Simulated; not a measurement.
# MgRe2: one candidate structure, part 2 of 3

Where does MgRe2 go from the start given, CaC2 type (I4/mmm, No. 139)?

DFT PBE, scalar-relativistic, plane waves, PAW. Earlier steps stand in the parts before.

**3. Coarse relaxation**

Contents of input.yaml:

```yaml
crystal:
  lattice:
    - [-1.9664675281, 1.9664675281, 3.2252089535]
    - [1.9664675281, -1.9664675281, 3.2252089535]
    - [1.9664675281, 1.9664675281, -3.2252089535]
  atoms:
    - { symbol: Mg, position: [0.0, 0.0, 0.0] }
    - { symbol: Re, position: [0.593, 0.593, 0.0] }
    - { symbol: Re, position: [0.407, 0.407, 0.0] }
basis:
  ecutwfc: 420
kpoints:
  mp_grid: { grid: [6, 6, 6] }
hamiltonian:
  xc: pbe
scf:
  occupations: { method: gaussian, width: 0.1 }
  lower_state_search: "off"
output:
  forces: true
  stress: true
  eigenvalues: true
relax:
  adjacent_minimum: "off"
  f_tol: 0.04
  max_steps: 70
  cell: { stress_tol: 0.4 }
```

Run with:

```
$ dft run input.yaml --threads 1 --pin off --max-ram 2560MiB --backend cpu --events-out ev --progress --plain --runs-dir out
```

What it wrote:

```text
Warning: RAYON_NUM_THREADS=1 ignored (pool sized by the plan → 1); use --threads N
Engine: dft, aarch64-unknown-linux-gnu
Pseudopotentials: kind: paw
Pseudopotential: Mg, paw, valence charge 10, recommended cutoff 420 eV (normal), Mg.paw
Pseudopotential: Re, paw, valence charge 15, recommended cutoff 420 eV (normal), Re.paw
Functional definition: PBE
  parameter kappa = 0.804
  parameter beta = 0.06672455060314922
  exchange = pbe_x(kappa = kappa, mu = beta*pi^2/3)
  correlation = pbe_c(beta = beta)
Crystal: 3 atoms, lattice volume = 49.887 Å³
Basis set: ecut = 420 eV, 967 PW (Γ), exchange–correlation on 60×60×60 points (8 copies of the dense FFT grid, shifted against one another)
Bands: 24, of which v1, the nominal top of the filled ones, is band 20 counted from 1 (19 counted from 0)
Symmetry: 16 space group operations
Space group: I4/mmm (ITA 139), of the structure as read, at distance tolerance 3.7e-5 Å
k-points: 30 of 216
Non-local potential: Mg, projectors of the file, l = 0: 3, l = 1: 2, l = 2: 1
Non-local potential: Re, projectors of the file, l = 0: 3, l = 1: 2, l = 2: 2, l = 3: 1
PAW form: soft (Blöchl's): semilocal exchange-correlation on the pseudo side does not see the compensation charge
PAW one-centre angular grid: Mg, 110 points (default); XC on 64 Gauss nodes
PAW one-centre angular grid: Re, 590 points (default); XC on 64 Gauss nodes
Initial density: superposition of atomic densities (neutral atoms: chi_scale 0, normalization atom), corrected by the library's trained network
Initial wavefunctions: pseudopotential atomic-orbital guess
Functional: x = pbe(κ = 0.804, μ = 0.2195149727645171), c = pbe(β = 0.06672455060314922)
SCF iter   1: F=—  HF=-26529.303610 eV  |F-HF|=—  |Δ(HF+E_count)|=         —  Δρ=3.99e0  dr2=5.90e3  ethr=1.77e-3  ⟨swp⟩=39.7  Hψ=14001  notcnv=0
preconditioner: auto → none  [insulator: Δε(μ)=7.914 eV  Ē_g=24.746 eV  σ=0.100 eV  W_gap=1.00  n_scr=14 (ndim 8)  ℏωp=25.8 eV  f_vac=0.341  D(μ)=0.00/eV (n_scr^D=0)  ε∞_Penn≈2.1]
SCF iter   2: F=—  HF=-23760.953620 eV  |F-HF|=—  |Δ(HF+E_count)|=    2.77e3  Δρ=1.48e0  dr2=3.73e2  ethr=1.77e-3  ⟨swp⟩=15.9  Hψ=11745  notcnv=0  defer=5
preconditioner: auto → LDOS  [metal: Δε(μ)=0.088 eV  Ē_g=8.860 eV  σ=0.100 eV  W_gap=0.47  n_scr=14 (ndim 8)  ℏωp=21.0 eV  f_vac=0.279  D(μ)=1.96/eV (n_scr^D=14)  β→1.0]
SCF iter   3: F=—  HF=-23541.771869 eV  |F-HF|=—  |Δ(HF+E_count)|=    2.19e2  Δρ=2.96e-1  dr2=1.20e1  ethr=1.77e-3  ⟨swp⟩=9.0  Hψ=4227  notcnv=0  defer=8
SCF iter   4: F=—  HF=-23541.076587 eV  |F-HF|=—  |Δ(HF+E_count)|=   6.95e-1  Δρ=7.58e-2  dr2=1.79e0  ethr=1.77e-3  ⟨swp⟩=5.5  Hψ=2145  notcnv=0  defer=9
SCF iter   5: F=—  HF=-23540.847971 eV  |F-HF|=—  |Δ(HF+E_count)|=   2.29e-1  Δρ=1.76e-2  dr2=6.83e-2  ethr=1.77e-3  ⟨swp⟩=4.8  Hψ=1783  notcnv=0  defer=5
SCF iter   6: F=—  HF=-23540.872837 eV  |F-HF|=—  |Δ(HF+E_count)|=   2.49e-2  Δρ=5.10e-3  dr2=1.57e-2  ethr=1.71e-4  ⟨swp⟩=2.6  Hψ=1421  notcnv=0  defer=4
SCF iter   7: F=—  HF=-23540.872313 eV  |F-HF|=—  |Δ(HF+E_count)|=   5.24e-4  Δρ=2.23e-3  dr2=1.46e-3  ethr=3.93e-5  ⟨swp⟩=2.1  Hψ=1047  notcnv=0  defer=4
SCF iter   8: F=—  HF=-23540.871491 eV  |F-HF|=—  |Δ(HF+E_count)|=   8.23e-4  Δρ=4.78e-4  dr2=9.22e-5  ethr=3.66e-6  ⟨swp⟩=2.0  Hψ=1256  notcnv=0  defer=4
SCF iter   9: F=—  HF=-23540.871337 eV  |F-HF|=—  |Δ(HF+E_count)|=   1.54e-4  Δρ=1.38e-4  dr2=6.04e-6  ethr=2.30e-7  ⟨swp⟩=2.1  Hψ=911  notcnv=0  defer=4
SCF iter  10: F=—  HF=-23540.871335 eV  |F-HF|=—  |Δ(HF+E_count)|=   1.83e-6  Δρ=1.54e-5  dr2=1.47e-7  ethr=1.51e-8  ⟨swp⟩=2.0  Hψ=1267  notcnv=0  defer=4
SCF iter  11: F=-23540.871335 eV  HF=-23540.871335 eV  |F-HF|=4.15e-10  |Δ(HF+E_count)|=   1.21e-8  Δρ=2.12e-6  dr2=1.02e-9  ethr=2.50e-10  ⟨swp⟩=11.0  Hψ=4647  notcnv=0
SCF 1 converged in 11 iterations: F = -23540.871335 eV  dr2 = 1.02e-9
relax step   1: F+E_penalty+E_count = -23540.87133472 eV  Δ(F+E_penalty+E_count) = +0.000e0 eV  max|allowed force component| = 5.589e2 eV/Å  Δτ_max = 0.0000 Å  P = +745.732 GPa  Ω = 49.887 Å³  (11 SCF iters, dr2 threshold 1.00e-7 eV, accepted)
Crystal: 3 atoms, lattice volume = 50.794 Å³
Basis set: ecut = 420 eV, 1007 PW (Γ), exchange–correlation on 60×60×60 points (8 copies of the dense FFT grid, shifted against one another)
Initial density: handed on by an earlier stage of this run
Initial wavefunctions: those handed on with the density
SCF iter   1: F=—  HF=-23643.052589 eV  |F-HF|=—  |Δ(HF+E_count)|=         —  Δρ=7.95e-2  dr2=2.84e0  ethr=3.10e-3  ⟨swp⟩=5.9  Hψ=3159  notcnv=0
preconditioner: auto → Kerker (q_TF=auto, 2.622 Å⁻¹)  [metal: Δε(μ)=0.037 eV  Ē_g=6.839 eV  σ=0.100 eV  W_gap=0.20  n_scr=14 (ndim 8)  ℏωp=20.8 eV  f_vac=0.000  D(μ)=2.54/eV (n_scr^D=22)]
SCF iter   2: F=—  HF=-23642.279655 eV  |F-HF|=—  |Δ(HF+E_count)|=   7.73e-1  Δρ=3.78e-2  dr2=5.22e-1  ethr=3.10e-3  ⟨swp⟩=2.2  Hψ=1312  notcnv=0
SCF iter   3: F=—  HF=-23642.100297 eV  |F-HF|=—  |Δ(HF+E_count)|=   1.79e-1  Δρ=5.71e-3  dr2=1.13e-2  ethr=1.30e-3  ⟨swp⟩=2.3  Hψ=1361  notcnv=0
SCF iter   4: F=—  HF=-23642.098598 eV  |F-HF|=—  |Δ(HF+E_count)|=   1.70e-3  Δρ=1.02e-3  dr2=7.92e-4  ethr=2.82e-5  ⟨swp⟩=1.6  Hψ=1248  notcnv=0
SCF iter   5: F=—  HF=-23642.098352 eV  |F-HF|=—  |Δ(HF+E_count)|=   2.46e-4  Δρ=3.35e-4  dr2=6.43e-5  ethr=1.98e-6  ⟨swp⟩=2.0  Hψ=1107  notcnv=0
SCF iter   6: F=—  HF=-23642.098327 eV  |F-HF|=—  |Δ(HF+E_count)|=   2.53e-5  Δρ=9.26e-5  dr2=4.44e-6  ethr=1.61e-7  ⟨swp⟩=2.0  Hψ=1241  notcnv=0
SCF iter   7: F=—  HF=-23642.098325 eV  |F-HF|=—  |Δ(HF+E_count)|=   1.75e-6  Δρ=2.79e-5  dr2=3.04e-7  ethr=1.11e-8  ⟨swp⟩=2.0  Hψ=1243  notcnv=0
SCF iter   8: F=-23642.098325 eV  HF=-23642.098325 eV  |F-HF|=7.31e-10  |Δ(HF+E_count)|=   4.39e-8  Δρ=4.71e-6  dr2=1.02e-8  ethr=7.50e-10  ⟨swp⟩=5.0  Hψ=2818  notcnv=0
SCF 2 converged in 8 iterations: F = -23642.098325 eV  dr2 = 1.02e-8
relax step   2: F+E_penalty+E_count = -23642.09832523 eV  Δ(F+E_penalty+E_count) = -1.012e2 eV  max|allowed force component| = 7.053e1 eV/Å  Δτ_max = 0.1950 Å  P = +134.739 GPa  Ω = 50.794 Å³  energy of the carried Pulay correction = -5.946e-3 eV  (8 SCF iters, dr2 threshold 3.00e-7 eV, accepted)
Crystal: 3 atoms, lattice volume = 52.317 Å³
Basis set: ecut = 420 eV, 1023 PW (Γ), exchange–correlation on 60×60×60 points (8 copies of the dense FFT grid, shifted against one another)
iter 1 solved again at ethr=1.88e-4 eV; its pass at ethr=3.10e-3 eV (dr2=7.50e-2 eV) is discarded
SCF iter   1: F=—  HF=-23646.923635 eV  |F-HF|=—  |Δ(HF+E_count)|=         —  Δρ=9.77e-3  dr2=7.58e-2  ethr=1.88e-4  ⟨swp⟩=1.0  Hψ=3710  notcnv=0
preconditioner: auto → Kerker (q_TF=auto, 2.609 Å⁻¹)  [metal: Δε(μ)=0.019 eV  Ē_g=6.341 eV  σ=0.100 eV  W_gap=0.11  n_scr=14 (ndim 8)  ℏωp=20.5 eV  f_vac=0.000  D(μ)=3.18/eV (n_scr^D=34)]
SCF iter   2: F=—  HF=-23646.905562 eV  |F-HF|=—  |Δ(HF+E_count)|=   1.81e-2  Δρ=5.25e-3  dr2=2.41e-2  ethr=1.88e-4  ⟨swp⟩=1.3  Hψ=762  notcnv=0
SCF iter   3: F=—  HF=-23646.897933 eV  |F-HF|=—  |Δ(HF+E_count)|=   7.63e-3  Δρ=1.02e-3  dr2=7.02e-4  ethr=6.02e-5  ⟨swp⟩=2.0  Hψ=987  notcnv=0
SCF iter   4: F=—  HF=-23646.897775 eV  |F-HF|=—  |Δ(HF+E_count)|=   1.58e-4  Δρ=2.53e-4  dr2=5.84e-5  ethr=1.75e-6  ⟨swp⟩=2.5  Hψ=1037  notcnv=0
SCF iter   5: F=—  HF=-23646.897767 eV  |F-HF|=—  |Δ(HF+E_count)|=   7.51e-6  Δρ=5.56e-5  dr2=1.30e-6  ethr=1.46e-7  ⟨swp⟩=2.0  Hψ=953  notcnv=0
SCF iter   6: F=-23646.897767 eV  HF=-23646.897767 eV  |F-HF|=5.30e-8  |Δ(HF+E_count)|=   1.22e-7  Δρ=1.34e-5  dr2=7.77e-8  ethr=7.50e-10  ⟨swp⟩=5.7  Hψ=3122  notcnv=0
SCF 3 converged in 6 iterations: F = -23646.897767 eV  dr2 = 7.77e-8
relax step   3: F+E_penalty+E_count = -23646.89776725 eV  Δ(F+E_penalty+E_count) = -4.799e0 eV  max|allowed force component| = 4.771e1 eV/Å  Δτ_max = 0.0131 Å  P = +91.509 GPa  Ω = 52.317 Å³  energy of the carried Pulay correction = -1.570e-2 eV  (6 SCF iters, dr2 threshold 3.00e-7 eV, accepted)
[... from here on, the SCF cycles and remarks between the steps are left out ...]
relax step   4: F+E_penalty+E_count = -23652.60543809 eV  Δ(F+E_penalty+E_count) = -5.708e0 eV  max|allowed force component| = 2.129e1 eV/Å  Δτ_max = 0.0387 Å  P = +38.843 GPa  Ω = 54.273 Å³  energy of the carried Pulay correction = -2.780e-2 eV  (7 SCF iters, dr2 threshold 3.00e-7 eV, accepted)
relax step   5: F+E_penalty+E_count = -23655.33496558 eV  Δ(F+E_penalty+E_count) = -2.730e0 eV  max|allowed force component| = 9.790e0 eV/Å  Δτ_max = 0.0349 Å  P = +17.504 GPa  Ω = 52.331 Å³  energy of the carried Pulay correction = -1.579e-2 eV  (7 SCF iters, dr2 threshold 3.00e-7 eV, accepted)
relax step   6: F+E_penalty+E_count = -23656.27434063 eV  Δ(F+E_penalty+E_count) = -9.394e-1 eV  max|allowed force component| = 2.284e0 eV/Å  Δτ_max = 0.0696 Å  P = -6.722 GPa  Ω = 55.871 Å³  energy of the carried Pulay correction = -3.737e-2 eV  (6 SCF iters, dr2 threshold 3.00e-7 eV, accepted)
relax step   7: F+E_penalty+E_count = -23657.07718516 eV  Δ(F+E_penalty+E_count) = -8.028e-1 eV  max|allowed force component| = 1.791e0 eV/Å  Δτ_max = 0.0226 Å  P = -4.616 GPa  Ω = 51.378 Å³  energy of the carried Pulay correction = -9.721e-3 eV  (6 SCF iters, dr2 threshold 3.00e-7 eV, accepted)
relax step   8: F+E_penalty+E_count = -23657.81898168 eV  Δ(F+E_penalty+E_count) = -7.418e-1 eV  max|allowed force component| = 2.094e0 eV/Å  Δτ_max = 0.0374 Å  P = +1.086 GPa  Ω = 47.010 Å³  energy of the carried Pulay correction = +1.961e-2 eV  (6 SCF iters, dr2 threshold 3.00e-7 eV, accepted)
relax step   9: F+E_penalty+E_count = -23658.52409330 eV  Δ(F+E_penalty+E_count) = -7.051e-1 eV  max|allowed force component| = 1.616e0 eV/Å  Δτ_max = 0.0663 Å  P = +14.495 GPa  Ω = 43.128 Å³  energy of the carried Pulay correction = +4.800e-2 eV  (6 SCF iters, dr2 threshold 3.00e-7 eV, accepted)
relax step  10: F+E_penalty+E_count = -23658.82561812 eV  Δ(F+E_penalty+E_count) = -3.015e-1 eV  max|allowed force component| = 2.457e-1 eV/Å  Δτ_max = 0.0436 Å  P = +14.420 GPa  Ω = 42.905 Å³  energy of the carried Pulay correction = +4.970e-2 eV  (6 SCF iters, dr2 threshold 3.00e-7 eV, accepted)
relax step  11: F+E_penalty+E_count = -23658.89170686 eV  Δ(F+E_penalty+E_count) = -6.609e-2 eV  max|allowed force component| = 1.107e0 eV/Å  Δτ_max = 0.0133 Å  P = -4.468 GPa  Ω = 45.177 Å³  energy of the carried Pulay correction = +3.273e-2 eV  (6 SCF iters, dr2 threshold 3.00e-7 eV, accepted)
relax step  12: F+E_penalty+E_count = -23658.93192868 eV  Δ(F+E_penalty+E_count) = -4.022e-2 eV  max|allowed force component| = 1.878e-2 eV/Å  Δτ_max = 0.0212 Å  P = -0.082 GPa  Ω = 44.784 Å³  energy of the carried Pulay correction = +3.560e-2 eV  (6 SCF iters, dr2 threshold 3.00e-7 eV, accepted)
relax step  13: F+E_penalty+E_count = -23659.23376471 eV  Δ(F+E_penalty+E_count) = -3.018e-1 eV  max|allowed force component| = 1.549e-1 eV/Å  Δτ_max = 0.0000 Å  P = +6.194 GPa  Ω = 44.784 Å³  stress off target by 1.96e1 GPa  SCF on the basis re-selected at this cell (its energy is not comparable with the rows above)  (7 SCF iters)
relax step  14: F+E_penalty+E_count = -23659.40577526 eV  Δ(F+E_penalty+E_count) = -1.720e-1 eV  max|allowed force component| = 5.479e-2 eV/Å  Δτ_max = 0.0127 Å  P = +5.769 GPa  Ω = 45.096 Å³  energy of the carried Pulay correction = -1.772e-4 eV  (6 SCF iters, dr2 threshold 3.00e-7 eV, accepted)
relax step  15: F+E_penalty+E_count = -23659.51100965 eV  Δ(F+E_penalty+E_count) = -1.052e-1 eV  max|allowed force component| = 1.504e-1 eV/Å  Δτ_max = 0.0075 Å  P = +3.069 GPa  Ω = 45.828 Å³  energy of the carried Pulay correction = -6.388e-4 eV  (6 SCF iters, dr2 threshold 3.00e-7 eV, accepted)
relax step  16: F+E_penalty+E_count = -23659.56635921 eV  Δ(F+E_penalty+E_count) = -5.535e-2 eV  max|allowed force component| = 1.948e-1 eV/Å  Δτ_max = 0.0093 Å  P = +1.295 GPa  Ω = 46.540 Å³  energy of the carried Pulay correction = -1.078e-3 eV  (6 SCF iters, dr2 threshold 3.00e-7 eV, accepted)
relax step  17: F+E_penalty+E_count = -23659.58018444 eV  Δ(F+E_penalty+E_count) = -1.383e-2 eV  max|allowed force component| = 1.934e-1 eV/Å  Δτ_max = 0.0150 Å  P = +0.290 GPa  Ω = 47.378 Å³  energy of the carried Pulay correction = -1.593e-3 eV  (6 SCF iters, dr2 threshold 3.00e-7 eV, accepted)
relax step  18: F+E_penalty+E_count = -23659.58152048 eV  Δ(F+E_penalty+E_count) = -1.336e-3 eV  max|allowed force component| = 7.575e-2 eV/Å  Δτ_max = 0.0049 Å  P = -0.295 GPa  Ω = 47.303 Å³  energy of the carried Pulay correction = -1.549e-3 eV  (6 SCF iters, dr2 threshold 3.00e-7 eV, accepted)
relax step  19: F+E_penalty+E_count = -23659.58169438 eV  Δ(F+E_penalty+E_count) = -1.739e-4 eV  max|allowed force component| = 7.281e-3 eV/Å  Δτ_max = 0.0008 Å  P = +0.029 GPa  Ω = 47.257 Å³  energy of the carried Pulay correction = -1.521e-3 eV  (6 SCF iters, dr2 threshold 3.00e-7 eV, accepted)
relax step  20: F+E_penalty+E_count = -23659.59008485 eV  Δ(F+E_penalty+E_count) = -8.390e-3 eV  max|allowed force component| = 1.785e-3 eV/Å  Δτ_max = 0.0000 Å  P = +0.309 GPa  Ω = 47.257 Å³  stress off target by 8.59e-1 GPa  SCF on the basis re-selected at this cell (its energy is not comparable with the rows above)  (6 SCF iters)
relax step  21: F+E_penalty+E_count = -23659.59089308 eV  Δ(F+E_penalty+E_count) = -8.082e-4 eV  max|allowed force component| = 2.798e-3 eV/Å  Δτ_max = 0.0014 Å  P = +0.114 GPa  Ω = 47.382 Å³  energy of the carried Pulay correction = -7.721e-5 eV  (6 SCF iters, dr2 threshold 3.00e-7 eV, accepted)
iter 1 solved again at ethr=4.52e-8 eV; its pass at ethr=3.10e-3 eV (dr2=1.81e-5 eV) is discarded
SCF iter   1: F=—  HF=-23659.590944 eV  |F-HF|=—  |Δ(HF+E_count)|=         —  Δρ=2.94e-5  dr2=2.20e-8  ethr=4.52e-8  ⟨swp⟩=3.1  Hψ=4517  notcnv=0
preconditioner: auto → Kerker (q_TF=auto, 2.652 Å⁻¹)  [metal: Δε(μ)=0.075 eV  Ē_g=5.246 eV  σ=0.100 eV  W_gap=0.38  n_scr=12 (ndim 8)  ℏωp=21.6 eV  f_vac=0.000  D(μ)=1.28/eV (n_scr^D=10)]
SCF iter   2: F=—  HF=-23659.590953 eV  |F-HF|=—  |Δ(HF+E_count)|=   9.63e-6  Δρ=1.51e-5  dr2=5.84e-9  ethr=5.50e-11  ⟨swp⟩=2.0  Hψ=1250  notcnv=0
iter 3 did not close the SCF: its close was put off for the readings that it lacked (scf_convergence_deferred on its scf_iter line)
SCF iter   3: F=-23659.590953 eV  HF=-23659.590953 eV  |F-HF|=8.73e-11  |Δ(HF+E_count)|=   2.09e-7  Δρ=6.26e-7  dr2=1.47e-10  ethr=1.46e-11  ⟨swp⟩=2.3  Hψ=1284  notcnv=0
iter 4 did not close the SCF: its close was put off for the readings that it lacked (scf_convergence_deferred on its scf_iter line)
SCF iter   4: F=-23659.590953 eV  HF=-23659.590953 eV  |F-HF|=3.64e-11  |Δ(HF+E_count)|=  1.82e-11  Δρ=2.73e-7  dr2=4.26e-11  ethr=1.00e-12  ⟨swp⟩=1.0  Hψ=720  notcnv=0
iter 5 did not close the SCF: its close was put off for the readings that it lacked (scf_convergence_deferred on its scf_iter line)
SCF iter   5: F=-23659.590953 eV  HF=-23659.590953 eV  |F-HF|=7.28e-12  |Δ(HF+E_count)|=  3.64e-12  Δρ=6.30e-8  dr2=3.94e-12  ethr=1.00e-12  ⟨swp⟩=1.0  Hψ=720  notcnv=0
iter 6 did not close the SCF: its close was put off for the readings that it lacked (scf_convergence_deferred on its scf_iter line)
SCF iter   6: F=-23659.590953 eV  HF=-23659.590953 eV  |F-HF|=1.09e-11  |Δ(HF+E_count)|=  1.09e-11  Δρ=2.12e-8  dr2=4.64e-13  ethr=1.00e-12  ⟨swp⟩=1.0  Hψ=720  notcnv=0
SCF iter   7: F=-23659.590953 eV  HF=-23659.590953 eV  |F-HF|=0.00e0  |Δ(HF+E_count)|=  1.09e-11  Δρ=4.19e-9  dr2=8.11e-15  ethr=1.00e-12  ⟨swp⟩=1.0  Hψ=1560  notcnv=0
SCF 22 converged in 7 iterations: F = -23659.590953 eV  dr2 = 8.11e-15
relax step  22: F+E_penalty+E_count = -23659.59095337 eV  Δ(F+E_penalty+E_count) = -6.029e-5 eV  max|allowed force component| = 2.768e-3 eV/Å  Δτ_max = 0.0000 Å  P = +0.113 GPa  Ω = 47.382 Å³  stress off target by 2.76e-1 GPa  SCF on the basis re-selected at this cell (its energy is not comparable with the rows above)  (7 SCF iters)
basis re-selected at this cell: Δ(F+E_penalty+E_count) = -6.029e-5 eV, ΔP = -0.001 GPa vs the last step (what re-selecting the basis moved, of the pressure what is left beyond the Pulay correction that the steps carried, after the strain that the cell walked since its last selection, with what the two solves' SCF thresholds leave and, on support functions, any second-order correction that the steps lacked; it is no measure of the basis error at this ecutwfc). This SCF's stress stands 2.76e-1 GPa from its target on what of the cell is left free (relax.cell.stress_tol is 4.00e-1 GPa) and its largest allowed force component is 2.77e-3 eV/Å (relax.f_tol is 4.00e-2 eV/Å): within both
SCF converged after 7 iterations
Free energy (F): -23659.590953 eV
Harris-Foulkes:  -23659.590953 eV  (|F-HF|=0.00e0)
Internal energy: -23659.584571 eV  (E = F + TS)
E sigma→0 (E₀):  -23659.587762 eV
Entropy (-TS):   -0.006382 eV (-2.127 meV/atom)
Fermi energy:    17.655024 eV
--- Per-component energies (eV) ---
  E_band       = -562.906123
  E_kinetic    = 1156.023018
  E_local      = -3358.388231  (includes V_loc(G=0)·N_el)
  E_nonlocal   = 194.984462
  E_hartree    = 1200.979047
  E_xc         = -835.995120
  E_vxc        = -644.450318  (∫ρ·V_xc dr)
  E_paw        = -17609.857298  (= ΣΔE_a)
  E_vpaw       = -313.033008  (= ΣTr[D̂ρ^β])
  E_aug_tail   = -0.000141  (compensation charges beyond the density's cutoff)
  E_ewald      = -4407.330309
  E_smearing   = -0.006382  (= −TS)
  E_closure    = -0.000000  (closes the sum)
  Σ components = -23659.590953   (vs F -23659.590953, Δ=0.00e0)
--- Forces (eV/Å), atoms counted from 1 ---
  atom   1  Mg     0.00000000     0.00000000    -0.00000000
  atom   2  Re     0.00000000    -0.00000000     0.00276757
  atom   3  Re     0.00000000     0.00000000    -0.00276757
  max |Σ_I F_I| component: 6.94e-18 eV/Å
--- Stress (GPa, compression-positive) ---
        0.030796       0.000000       0.000000
        0.000000       0.030796       0.000000
        0.000000       0.000000       0.276471
  P = ⅓ Tr σ = 0.1127 GPa (1.127 kbar)
--- Band table (eV; the first three rows and the last of 30) ---
  k-point 0: bands = ["-62.3125", "-62.1337", "-56.8684", "-24.3864", "-24.3864", "-24.3790", "-23.9334", "-23.7366", "-23.7366", "-23.5986", "-23.5830", "-23.5830", "8.5998", "12.2489", "12.5504", "14.7019", "16.3536", "16.4395", "16.4395", "16.8487", "18.2260", "18.2260", "18.9519", "20.8220"]
  k-point 1: bands = ["-62.2863", "-62.1520", "-56.8676", "-24.4664", "-24.4490", "-24.3908", "-23.8315", "-23.8043", "-23.7536", "-23.6143", "-23.6081", "-23.5854", "9.7722", "13.0058", "13.0857", "14.1205", "15.7731", "15.8210", "15.9198", "16.2690", "18.6626", "19.4050", "19.4641", "20.9699"]
  k-point 2: bands = ["-62.2336", "-62.1885", "-56.8659", "-24.6236", "-24.6072", "-24.2526", "-24.0425", "-23.7881", "-23.7225", "-23.6219", "-23.6111", "-23.5902", "11.9153", "13.8623", "13.8727", "14.2482", "14.9426", "15.3213", "16.0784", "16.9292", "17.6431", "19.4767", "20.0392", "22.7536"]
  k-point 29: bands = ["-62.3121", "-62.1341", "-56.8684", "-24.3913", "-24.3913", "-24.3671", "-23.9134", "-23.7120", "-23.7120", "-23.6329", "-23.6024", "-23.6024", "9.7304", "11.3374", "12.1625", "13.3737", "16.1883", "16.1883", "16.3771", "17.1798", "18.7778", "18.7778", "19.1507", "20.7570"]
--- Relaxed structure (19 steps of the walk, 19 accepted, 3 SCFs on fresh bases) ---
  F+E_penalty+E_count = -23659.59095337 eV   max|allowed force component| = 2.768e-3 eV/Å   (the final SCF, on the basis selected at the relaxed cell)
  cell:  # Å, volume = 47.3824 Å³
    - [-1.5444639053921603, 1.5444639053921605, 4.965941821606116]
    - [1.5444639053921603, -1.5444639053921605, 4.965941821606116]
    - [1.5444639053921603, 1.5444639053921605, -4.965941821606116]
  atoms:
    - { symbol: Mg, position: [-1.6135917092388236e-18, -1.6135917092388229e-18, 6.647197064969342e-34] }
    - { symbol: Re, position: [0.6814852532686001, 0.6814852532686001, -2.4901044456952443e-34] }
    - { symbol: Re, position: [0.31851474673139996, 0.31851474673139996, -4.684140942407821e-34] }
```

It took 59 s on 1 thread of Arm Neoverse V1, shared host; peak memory 0.36 GiB.

Relaxation path:

```csv
step,energy from step 1 (eV/cell),largest force component (eV/Å),pressure (GPa),volume (Å³)
1,0.0000,558.8944,745.73,49.89
2,-101.2270,70.5342,134.74,50.79
3,-106.0264,47.7070,91.51,52.32
4,-111.7341,21.2930,38.84,54.27
5,-114.4636,9.7895,17.50,52.33
6,-115.4030,2.2841,-6.72,55.87
7,-116.2058,1.7908,-4.62,51.38
8,-116.9476,2.0943,1.09,47.01
9,-117.6528,1.6157,14.49,43.13
10,-117.9543,0.2457,14.42,42.90
11,-118.0204,1.1069,-4.47,45.18
12,-118.0606,0.0188,-0.08,44.78
13,-118.3624,0.1549,6.19,44.78
14,-118.5344,0.0548,5.77,45.10
15,-118.6397,0.1504,3.07,45.83
16,-118.6950,0.1948,1.29,46.54
17,-118.7088,0.1934,0.29,47.38
18,-118.7102,0.0758,-0.30,47.30
19,-118.7104,0.0073,0.03,47.26
20,-118.7188,0.0018,0.31,47.26
21,-118.7196,0.0028,0.11,47.38
22,-118.7196,0.0028,0.11,47.38
```

Step 1 is the start. Steps 13, 20, 22 each repeat the geometry before them on a plane-wave basis chosen anew, so the energy can jump there without any move.

Lengths and angles in the start's conventional setting:

|  | before | after | change |
| --- | --- | --- | --- |
| a (Å) | 3.933 | 3.089 | -21.5 % |
| b (Å) | 3.933 | 3.089 | -21.5 % |
| c (Å) | 6.450 | 9.932 | +54.0 % |
| volume (Å³/atom) | 16.63 | 15.79 | -5.0 % |
| shortest distance (Å) | 1.200 | 2.574 | +114.5 % |
| space group (0.01 Å) | I4/mmm | I4/mmm | same |

Forces and stress were held to the start's 16 operations: a distortion of lower symmetry was not tested.

[end of part 2 of 3]
